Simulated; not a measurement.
# Li3CuP2: one candidate of a structure search

The task: take a trial cell of Li3CuP2 to zero force and stress.

Program: an electronic-structure code. Level of theory: DFT PBE, scalar-relativistic, plane waves, PAW. These are calculated values, not measurements.

## Step 1: The structure to begin with

It takes space group P-3m1 (No. 164, trigonal). Conventional cell: a = 3.682 Å, b = 3.682 Å, c = 9.057 Å, α = 90.00°, β = 90.00°, γ = 120.00°. Around Li (site symmetry 3m) lie 3 P at 2.50 Å and 3 Cu at 2.85 Å. Li (site symmetry -3m) is surrounded by 6 P at 2.50 Å. Cu (site symmetry -3m) has 6 Li at 2.85 Å as nearest neighbours. P (site symmetry 3m) is surrounded by 6 Li at 2.50 Å.

Coordinates:

```cif
data_structure
_symmetry_space_group_name_H-M 'P-3m1'
_symmetry_Int_Tables_number 164
_cell_length_a 3.6824
_cell_length_b 3.6824
_cell_length_c 9.0573
_cell_angle_alpha 90.000
_cell_angle_beta 90.000
_cell_angle_gamma 120.000
_cell_volume 106.36
loop_
_atom_site_label
_atom_site_type_symbol
_atom_site_symmetry_multiplicity
_atom_site_Wyckoff_symbol
_atom_site_fract_x
_atom_site_fract_y
_atom_site_fract_z
_atom_site_occupancy
Li1 Li 2 d 0.66667 0.33333 0.70956 1
Li2 Li 1 a 0.00000 0.00000 0.00000 1
Cu1 Cu 1 b 0.00000 0.00000 0.50000 1
P1 P 2 d 0.33333 0.66667 0.85478 1
```

Recipe of the guess: close-packed metal layers stacked ABC|A, with sites between them filled layer by layer (P-3m1, No. 164). Lengths come from tabulated atomic sizes and are only a guess.

## Step 2: A first look at the guess

The input, input.yaml:

```yaml
crystal:
  lattice:
    - [3.68236984, 0.0, 0.0]
    - [-1.84118492, 3.18902583, 0.0]
    - [0.0, 0.0, 9.05733313]
  atoms:
    - { symbol: Li, position: [0.66666667, 0.33333333, 0.70955823] }
    - { symbol: Li, position: [0.0, 0.0, 0.0] }
    - { symbol: Li, position: [0.33333333, 0.66666667, 0.29044177] }
    - { symbol: Cu, position: [0.0, 0.0, 0.5] }
    - { symbol: P, position: [0.33333333, 0.66666667, 0.85477911] }
    - { symbol: P, position: [0.66666667, 0.33333333, 0.14522089] }
basis:
  ecutwfc: 420
kpoints:
  mp_grid: { grid: [6, 6, 2] }
hamiltonian:
  xc: pbe
scf:
  occupations: { method: gaussian, width: 0.1 }
  lower_state_search: "off"
output:
  forces: true
  stress: true
  eigenvalues: true
```

Started as:

```
> dft run input.yaml --threads 1 --pin off --max-ram 2048MiB --backend cpu --events-out ev --progress --plain --runs-dir out
```

Standard output, cut to the lines that bear on the results:

```text
[...]
SCF converged after 7 iterations
Free energy (F): -8749.040422 eV
[...]
E sigma→0 (E₀):  -8749.026406 eV
Entropy (-TS):   -0.028033 eV (-4.672 meV/atom)
Fermi energy:    4.122025 eV
[...]
--- Forces (eV/Å), atoms counted from 1 ---
  atom   1  Li    -0.00000000     0.00000000    -0.21250688
  atom   2  Li     0.00000000     0.00000000     0.00000000
  atom   3  Li     0.00000000    -0.00000000     0.21250688
  atom   4  Cu     0.00000000    -0.00000000     0.00000000
  atom   5  P      0.00000000     0.00000000     0.10847996
  atom   6  P      0.00000000    -0.00000000    -0.10847996
[...]
--- Stress (GPa, compression-positive) ---
       -2.374281      -0.000000       0.000000
       -0.000000      -2.374281       0.000000
        0.000000       0.000000      -3.477804
  P = ⅓ Tr σ = -2.7421 GPa (-27.421 kbar)
--- Band table (eV; the first three rows and the last of 14) ---
  k-point 0: bands = ["-107.1975", "-64.6152", "-64.6005", "-64.6005", "-41.2310", "-41.2309", "-40.5659", "-6.3937", "-5.2442", "0.0119", "2.0974", "2.5291", "2.5291", "2.6471", "2.6471", "3.0496", "3.4949", "4.9359", "4.9359", "5.3390", "5.3390", "7.8142", "9.6626", "10.4248", "10.4248"]
[...]
```

Run time: 2.6 s. Hardware: 1 thread of Arm Neoverse V1, shared host; peak memory 0.35 GiB.

Read-out: pressure -2.7 GPa, largest force 0.21 eV/Å, gap on this mesh none (metal). The coarse relaxation is skipped.

(Part 1 of 3 ends here.)
